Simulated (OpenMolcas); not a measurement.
# C6H6O2 (resorcinol): a chain of runs

Wanted: the energy (singlet C6H6O2, HF/ANO-XS-MB), then the vertical excitations (singlet C6H6O2, CASSCF(4,4)/ANO-XS-VDZ), then the excited states (singlet C6H6O2, CASPT2(4,4)/ANO-XS-VDZ), then the energy (triplet C6H6O2, CASPT2(4,4)/ANO-XS-VDZ) of C6H6O2. 

The calculation is run with OpenMolcas 26.06.

## (1) The molecule

The species is C6H6O2 (14 atoms), meant as a singlet with charge 0. As SMILES, `Oc1cccc(O)c1`. The shape is that of a GFN2-xTB optimisation. This is one conformer, not always the lowest.

Bond lengths: O1–C2 1.359 Å, C2–C3 1.392 Å, C3–C4 1.380 Å, C4–C5 1.384 Å, C5–C6 1.389 Å, C6–O7 1.361 Å, C2–C8 1.387 Å, C6–C8 1.389 Å, O1–H9 0.965 Å, C3–H10 1.077 Å, C4–H11 1.079 Å, C5–H12 1.081 Å, O7–H13 0.965 Å, C8–H14 1.080 Å. Some angles: O1–C2–C3 118.3°, O1–C2–C8 121.6°, C3–C2–C8 120.0°, C2–C3–C4 119.5°, C3–C4–C5 120.9°, C4–C5–C6 119.6°, C5–C6–O7 122.2°, C5–C6–C8 119.9°, O7–C6–C8 117.8°, C2–C8–C6 120.0°.

## (2) A single-point energy at HF/ANO-XS-MB (DKH2) (run 1)

File step1.input:

```
* C6H6O2 Hartree-Fock

&GATEWAY
  COORD
  14
  angstrom
  O        0.736730      -1.759560       1.896020
  C        0.462940      -0.867120       0.908280
  C        1.512690      -0.426940       0.106250
  C        1.262250       0.479200      -0.903940
  C       -0.017770       0.955110      -1.130630
  C       -1.064680       0.516050      -0.330550
  O       -2.343120       0.948970      -0.505770
  C       -0.822710      -0.395930       0.689420
  H       -0.074390      -1.978740       2.370060
  H        2.504430      -0.805230       0.291340
  H        2.074750       0.821190      -1.526690
  H       -0.205880       1.664890      -1.924500
  H       -2.375020       1.573750      -1.240020
  H       -1.650210      -0.725650       1.300730
  BASIS=ANO-XS-MB
  GROUP=NoSym

&SEWARD
  RELATIVISTIC=R02E00

&SCF
  PRORBITALS=0
```

Started as:

```bash
$ export MOLCAS_MEM=1860
$ pymolcas step1.input > step1.log
```

What it wrote, shortened:

```text
--- Start Module: gateway ---
[...]
--- Stop Module: gateway /rc=_RC_ALL_IS_WELL_ ---
--- Start Module: seward ---
[...]
      Basis functions           46
--- Stop Module: seward /rc=_RC_ALL_IS_WELL_ ---
[...]
--- Start Module: scf ---
[...]
       Convergence after  11 Iterations
[...]
::    Total SCF energy                               -379.7793018934
[...]
      Total spin, S                                     0.0000000000
[...]
      Total electronic charge=   58.000000
      Total            charge=   -0.000000
[...]
      Dipole Moment (debye):
      Origin of the operator (angstrom)=   -0.0857   -0.0844    0.1233
                   X= -9.5650E-01               Y=  1.1301E+00               Z= -1.0955E+00           Total=  1.8418E+00
      Quadrupole Moment (debye*angstrom):
[...]
--- Stop Module: scf /rc=_RC_ALL_IS_WELL_ ---
[...]
```

Run time: 2.2 s. Hardware: 1 thread of Arm Neoverse V2, shared host; peak memory 0.38 GiB.

## (3) The vertical excitations at CASSCF(4,4)/ANO-XS-VDZ (DKH2, RICD fitting, 3 states averaged) (run 2)

File step2.inp:

```
&GATEWAY
 COORD
 14
 angstrom
 O        0.736730      -1.759560       1.896020
 C        0.462940      -0.867120       0.908280
 C        1.512690      -0.426940       0.106250
 C        1.262250       0.479200      -0.903940
 C       -0.017770       0.955110      -1.130630
 C       -1.064680       0.516050      -0.330550
 O       -2.343120       0.948970      -0.505770
 C       -0.822710      -0.395930       0.689420
 H       -0.074390      -1.978740       2.370060
 H        2.504430      -0.805230       0.291340
 H        2.074750       0.821190      -1.526690
 H       -0.205880       1.664890      -1.924500
 H       -2.375020       1.573750      -1.240020
 H       -1.650210      -0.725650       1.300730
 BASIS = ANO-XS-MB
 GROUP = NoSym

&SEWARD
 RELATIVISTIC = R02E00

&RASSCF
 FILEORB = $CurrDir/step1.ScfOrb
 SPIN = 1
 NACTEL = 4 0 0
 INACTIVE = 27
 RAS2 = 4
 CIROOT = 3 3 1
 ORBLISTING = Nothing
>>> COPY $Project.RunFile RUNFIL1
>>> COPY $Project.RasOrb INPORB

&GATEWAY
 COORD
 14
 angstrom
 O        0.736730      -1.759560       1.896020
 C        0.462940      -0.867120       0.908280
 C        1.512690      -0.426940       0.106250
 C        1.262250       0.479200      -0.903940
 C       -0.017770       0.955110      -1.130630
 C       -1.064680       0.516050      -0.330550
 O       -2.343120       0.948970      -0.505770
 C       -0.822710      -0.395930       0.689420
 H       -0.074390      -1.978740       2.370060
 H        2.504430      -0.805230       0.291340
 H        2.074750       0.821190      -1.526690
 H       -0.205880       1.664890      -1.924500
 H       -2.375020       1.573750      -1.240020
 H       -1.650210      -0.725650       1.300730
 BASIS = ANO-XS-VDZ
 GROUP = NoSym
 RICD

&SEWARD
 RELATIVISTIC = R02E00
>>> COPY $Project.RunFile RUNFIL2

&EXPBAS

&RASSCF
 FILEORB = $Project.ExpOrb
 SPIN = 1
 NACTEL = 4 0 0
 INACTIVE = 27
 RAS2 = 4
 CIROOT = 3 3 1
 ORBLISTING = Nothing
 ORBAPPEAR = Compact
```

Started as:

```bash
$ export MOLCAS_MEM=1860
$ pymolcas step2.inp > step2.log
```

What it wrote:

```text
--- Start Module: gateway ---

                                              &GATEWAY

                       available to each process: 1.9 GB of memory, 1 thread

++    Symmetry information:
      ---------------------

                    Character Table for C1

                             E
                    a        1  x, y, xy, Rz, z, xz, Ry, yz, Rx, I
--

++    Basis set information:
      ----------------------

      Basis set label: O.ANO-XS...2S1P.

      Electronic valence basis set:
      ------------------
      Associated Effective Charge   8.000000 au
      Associated Actual Charge      8.000000 au
      Nuclear Model: Finite nucleus - Gaussian distribution
        Gaussian exponent, Xi/bohr**(-2):  5.86314E+08

      Shell  nPrim  nBasis  Cartesian Spherical Contaminant
         s       8       2        X
         p       4       1        X

      Basis set label: C.ANO-XS...2S1P.

      Electronic valence basis set:
      ------------------
      Associated Effective Charge   6.000000 au
      Associated Actual Charge      6.000000 au
      Nuclear Model: Finite nucleus - Gaussian distribution
        Gaussian exponent, Xi/bohr**(-2):  6.80775E+08

      Shell  nPrim  nBasis  Cartesian Spherical Contaminant
         s       8       2        X
         p       4       1        X

      Basis set label: O.ANO-XS...2S1P.

      Electronic valence basis set:
      ------------------
      Associated Effective Charge   8.000000 au
      Associated Actual Charge      8.000000 au
      Nuclear Model: Finite nucleus - Gaussian distribution
        Gaussian exponent, Xi/bohr**(-2):  5.86314E+08

      Shell  nPrim  nBasis  Cartesian Spherical Contaminant
         s       8       2        X
         p       4       1        X

      Basis set label: C.ANO-XS...2S1P.

      Electronic valence basis set:
      ------------------
      Associated Effective Charge   6.000000 au
      Associated Actual Charge      6.000000 au
      Nuclear Model: Finite nucleus - Gaussian distribution
        Gaussian exponent, Xi/bohr**(-2):  6.80775E+08

      Shell  nPrim  nBasis  Cartesian Spherical Contaminant
         s       8       2        X
         p       4       1        X

      Basis set label: H.ANO-XS...1S.

      Electronic valence basis set:
      ------------------
      Associated Effective Charge   1.000000 au
      Associated Actual Charge      1.000000 au
      Nuclear Model: Finite nucleus - Gaussian distribution
        Gaussian exponent, Xi/bohr**(-2):  2.12482E+09

      Shell  nPrim  nBasis  Cartesian Spherical Contaminant
         s       4       1        X
--

++    Molecular structure info:
      -------------------------

                    ************************************************
                    **** Cartesian Coordinates / bohr, angstrom ****
                    ************************************************

     Center  Label                x              y              z                     x              y              z
        1      O1               1.392218      -3.325087       3.582959              0.736730      -1.759560       1.896020
        2      C2               0.874830      -1.638619       1.716400              0.462940      -0.867120       0.908280
        3      C3               2.858570      -0.806800       0.200783              1.512690      -0.426940       0.106250
[... 10 lines of this table left out ...]
       14      H14             -3.118445      -1.371280       2.458023             -1.650210      -0.725650       1.300730

                    ***************************************
                    *    InterNuclear Distances / bohr    *
                    ***************************************

               1 O1            2 C2            3 C3            4 C4            5 C5            6 C6
    1 O1       0.000000
    2 C2       2.568249        0.000000
    3 C3       4.464422        2.631396        0.000000
    4 C4       6.846964        4.525732        2.607749        0.000000
[... 9 lines of this table left out ...]
   14 H14      5.042710        4.070346        6.413928        7.268609        6.380821        4.029036

               7 O7            8 C8            9 H9           10 H10          11 H11          12 H12
    7 O7       0.000000
    8 C8       4.451451        0.000000
    9 H9       8.861389        4.586168        0.000000
   10 H10      9.857660        6.379290        6.640583        0.000000
   11 H11      8.571982        7.266924        9.935552        4.680688        0.000000
   12 H12      5.032895        6.397228       10.645814        8.096593        4.656308        0.000000
   13 H13      1.822867        5.979436       10.512341       10.658732        8.545445        4.301769
   14 H14      4.835602        2.041579        4.307958        8.080924        9.308190        8.062485

              13 H13          14 H14
   13 H13      0.000000
   14 H14      6.618899        0.000000

                    *******************************************
                    *    InterNuclear Distances / angstrom    *
                    *******************************************

               1 O1            2 C2            3 C3            4 C4            5 C5            6 C6
    1 O1       0.000000
    2 C2       1.359059        0.000000
    3 C3       2.362470        1.392475        0.000000
    4 C4       3.623257        2.394914        1.379961        0.000000
[... 9 lines of this table left out ...]
   14 H14      2.668487        2.153934        3.394105        3.846382        3.376585        2.132074

[... 110 lines left out ...]
      Nuclear repulsion energy =  347.42704067
[... 68 lines left out ...]
                                         RASSCF iterations: Energy and convergence statistics
[... 17 lines left out ...]
      Note: transformation to natural orbitals
[... 3 lines left out ...]
      energy=    -379.816423
[... 8 lines left out ...]
      printout of CI-coefficients larger than  0.05 for root  2
[... 1 line left out ...]
      conf/sym  1111     Coeff  Weight
[... 7 lines left out ...]
      energy=    -379.494975
[... 7 lines left out ...]
      Natural orbitals and occupation numbers for root  1
[... 5 lines left out ...]
      Natural orbitals and occupation numbers for root  3
[... 6 lines left out ...]
++    Final optimization conditions:
[... 13 lines left out ...]
      Final state energy(ies):
[... 3 lines left out ...]
::    RASSCF root number  2 Total energy:   -379.58651771
[... 1 line left out ...]
      Von Neumann Entropy (Root   1) =  0.41506
[... 90 lines left out ...]
      Von Neumann Entropy (Root   2) =  1.76914
[... 90 lines left out ...]
      Von Neumann Entropy (Root   3) =  1.26121
[... 91 lines left out ...]
      Natural orbitals for root   1 are written to the RASORB.1 file
[... 1 line left out ...]
      Natural orbitals for root   3 are written to the RASORB.3 file
[... 1 line left out ...]
      Spin density orbitals for root   2 are written to the SPDORB.2 file
[... 277 lines left out ...]
      Nuclear repulsion energy =  347.42704067
[... 68 lines left out ...]
                                         RASSCF iterations: Energy and convergence statistics
[... 17 lines left out ...]
      Note: transformation to natural orbitals
[... 3 lines left out ...]
      energy=    -380.490290
[... 8 lines left out ...]
      printout of CI-coefficients larger than  0.05 for root  2
[... 1 line left out ...]
      conf/sym  1111     Coeff  Weight
[... 7 lines left out ...]
      energy=    -380.178446
[... 9 lines left out ...]
      Natural orbitals and occupation numbers for root  1
[... 5 lines left out ...]
      Natural orbitals and occupation numbers for root  3
[... 6 lines left out ...]
++    Final optimization conditions:
[... 13 lines left out ...]
      Final state energy(ies):
[... 3 lines left out ...]
::    RASSCF root number  2 Total energy:   -380.25459439
[... 1 line left out ...]
      Von Neumann Entropy (Root   1) =  0.37889
[... 90 lines left out ...]
      Von Neumann Entropy (Root   2) =  1.74532
[... 13 lines left out ...]
      N-E     -0.6156  0.3102 -0.1928 -0.1923 -0.2636  0.2877 -0.6178 -0.2642  0.3736  0.2135  0.1873  0.1872

                H13     H14
      Total    0.6243  0.7888

      N-E      0.3757  0.2112

      Total electronic charge=   58.000000

      Total            charge=   -0.000000
--

      Expectation values of various properties for root number:  2
      -----------------------------------------------------------

++    Molecular properties:
      ---------------------

      Charge (e):
                      =   -0.0000
      Dipole Moment (debye):
      Origin of the operator (angstrom)=   -0.0857   -0.0844    0.1233
                   X= -5.4683E-01               Y=  9.5044E-01               Z= -9.9040E-01           Total=  1.4776E+00
      Quadrupole Moment (debye*angstrom):
      Origin of the operator (angstrom)=   -0.0857   -0.0844    0.1233
                  XX= -4.9540E+01              XY=  1.6816E+00              XZ= -2.4594E+00              YY= -4.5993E+01
                  YZ= -6.7036E+00              ZZ= -4.2652E+01
      In traceless form (debye*angstrom)
                  XX= -5.2180E+00              XY=  2.5224E+00              XZ= -3.6892E+00              YY=  1.0275E-01
                  YZ= -1.0055E+01              ZZ=  5.1152E+00
--

      LoProp population analysis for root number:  2
      -----------------------------------------------

++    LoProp analysis:
      ----------------

++    Static properties:
      ------------------

      LoProp Charges per center

                   O1       C2       C3       C4       C5       C6       O7       C8       H9       H10
      Nuclear      8.0000   6.0000   6.0000   6.0000   6.0000   6.0000   8.0000   6.0000   1.0000   1.0000
      Electronic  -8.5072  -5.8039  -6.1281  -6.1545  -6.2021  -5.8152  -8.5105  -6.1816  -0.6436  -0.8424

      Total       -0.5072   0.1961  -0.1281  -0.1545  -0.2021   0.1848  -0.5105  -0.1816   0.3564   0.1576

                   H11      H12      H13      H14
      Nuclear      1.0000   1.0000   1.0000   1.0000
      Electronic  -0.8509  -0.8652  -0.6417  -0.8529

      Total        0.1491   0.1348   0.3583   0.1471
--

      Natural Bond Order analysis for root number:  2

++    Natural Bond Order analysis
      ---------------------------
      Based on LoProp computed density
      -------------------------------------------------------------------------------------
      Atom A       Atom B       Bond Order
      -------------------------------------------------------------------------------------
      NBO located      1.001 non-bonded electrons on atom O1
      NBO located      1.007 non-bonded electrons on atom C2
      NBO located      1.007 non-bonded electrons on atom C3
      NBO located      1.007 non-bonded electrons on atom C4
      NBO located      1.005 non-bonded electrons on atom C5
      NBO located      1.007 non-bonded electrons on atom C6
      NBO located      1.001 non-bonded electrons on atom O7
      NBO located      1.005 non-bonded electrons on atom C8
      The remaining   24.279 electrons are to be considered as diffuse
--

--

      Von Neumann Entropy (Root   3) =  1.25997

      Mulliken population analysis for root number:  3
      -----------------------------------------------

++    Molecular charges:
      ------------------

      Mulliken charges per centre
      ---------------------------

                O1      C2      C3      C4      C5      C6      O7      C8      H9      H10     H11     H12
      Total    8.6080  5.5665  6.3726  6.1112  6.3795  5.5784  8.5895  6.3428  0.6264  0.7865  0.8127  0.8128

      N-E     -0.6080  0.4335 -0.3726 -0.1112 -0.3795  0.4216 -0.5895 -0.3428  0.3736  0.2135  0.1873  0.1872

                H13     H14
      Total    0.6243  0.7888

      N-E      0.3757  0.2112

      Total electronic charge=   58.000000

      Total            charge=   -0.000000
--

      Expectation values of various properties for root number:  3
      -----------------------------------------------------------

++    Molecular properties:
      ---------------------

      Charge (e):
                      =   -0.0000
      Dipole Moment (debye):
      Origin of the operator (angstrom)=   -0.0857   -0.0844    0.1233
                   X= -1.6897E+00               Y=  1.0192E+00               Z= -7.6811E-01           Total=  2.1175E+00
      Quadrupole Moment (debye*angstrom):
      Origin of the operator (angstrom)=   -0.0857   -0.0844    0.1233
                  XX= -4.9554E+01              XY=  9.6964E-01              XZ= -1.7100E+00              YY= -4.6062E+01
                  YZ= -6.8827E+00              ZZ= -4.3017E+01
      In traceless form (debye*angstrom)
                  XX= -5.0143E+00              XY=  1.4545E+00              XZ= -2.5650E+00              YY=  2.2363E-01
                  YZ= -1.0324E+01              ZZ=  4.7907E+00
--

      LoProp population analysis for root number:  3
      -----------------------------------------------

++    LoProp analysis:
      ----------------

++    Static properties:
      ------------------

      LoProp Charges per center

                   O1       C2       C3       C4       C5       C6       O7       C8       H9       H10
      Nuclear      8.0000   6.0000   6.0000   6.0000   6.0000   6.0000   8.0000   6.0000   1.0000   1.0000
      Electronic  -8.4988  -5.7064  -6.2858  -6.0735  -6.3086  -5.7062  -8.4798  -6.2441  -0.6436  -0.8424

      Total       -0.4988   0.2936  -0.2858  -0.0735  -0.3086   0.2938  -0.4798  -0.2441   0.3564   0.1576

                   H11      H12      H13      H14
      Nuclear      1.0000   1.0000   1.0000   1.0000
      Electronic  -0.8509  -0.8652  -0.6417  -0.8529

      Total        0.1491   0.1348   0.3583   0.1471
--

      Natural Bond Order analysis for root number:  3

++    Natural Bond Order analysis
      ---------------------------
      Based on LoProp computed density
      -------------------------------------------------------------------------------------
      Atom A       Atom B       Bond Order
      -------------------------------------------------------------------------------------
      NBO located      1.001 non-bonded electrons on atom O1
      NBO located      1.007 non-bonded electrons on atom C2
      NBO located      1.007 non-bonded electrons on atom C3
      NBO located      1.007 non-bonded electrons on atom C4
      NBO located      1.005 non-bonded electrons on atom C5
      NBO located      1.007 non-bonded electrons on atom C6
      NBO located      1.001 non-bonded electrons on atom O7
      NBO located      1.005 non-bonded electrons on atom C8
      The remaining   24.396 electrons are to be considered as diffuse
--

--

      Average orbitals are written to the RASORB file
      Natural orbitals for root   1 are written to the RASORB.1 file
      Natural orbitals for root   2 are written to the RASORB.2 file
      Natural orbitals for root   3 are written to the RASORB.3 file
      Spin density orbitals for root   1 are written to the SPDORB.1 file
      Spin density orbitals for root   2 are written to the SPDORB.2 file
      Spin density orbitals for root   3 are written to the SPDORB.3 file

--- Stop Module: rasscf /rc=_RC_ALL_IS_WELL_ ---
           step2.RasOrb.3 step2.rasscf.h5 step2.SpdOrb.1 step2.SpdOrb.2 step2.SpdOrb.3 xmldump
--- Module rasscf spent 4 seconds ---

.##################.
.# Happy landing! #.
.##################.

    Timing: Wall=8.39 User=7.59 System=0.78
```

Run time: 8.7 s. Hardware: 1 thread of Arm Neoverse V2, shared host; peak memory 0.38 GiB.

The roots found:

```csv
excited state,energy (eV)
1,6.414
2,8.486
```

Run 3 isn't shown in full; the table further down has it.

[end of part 1 of 2]
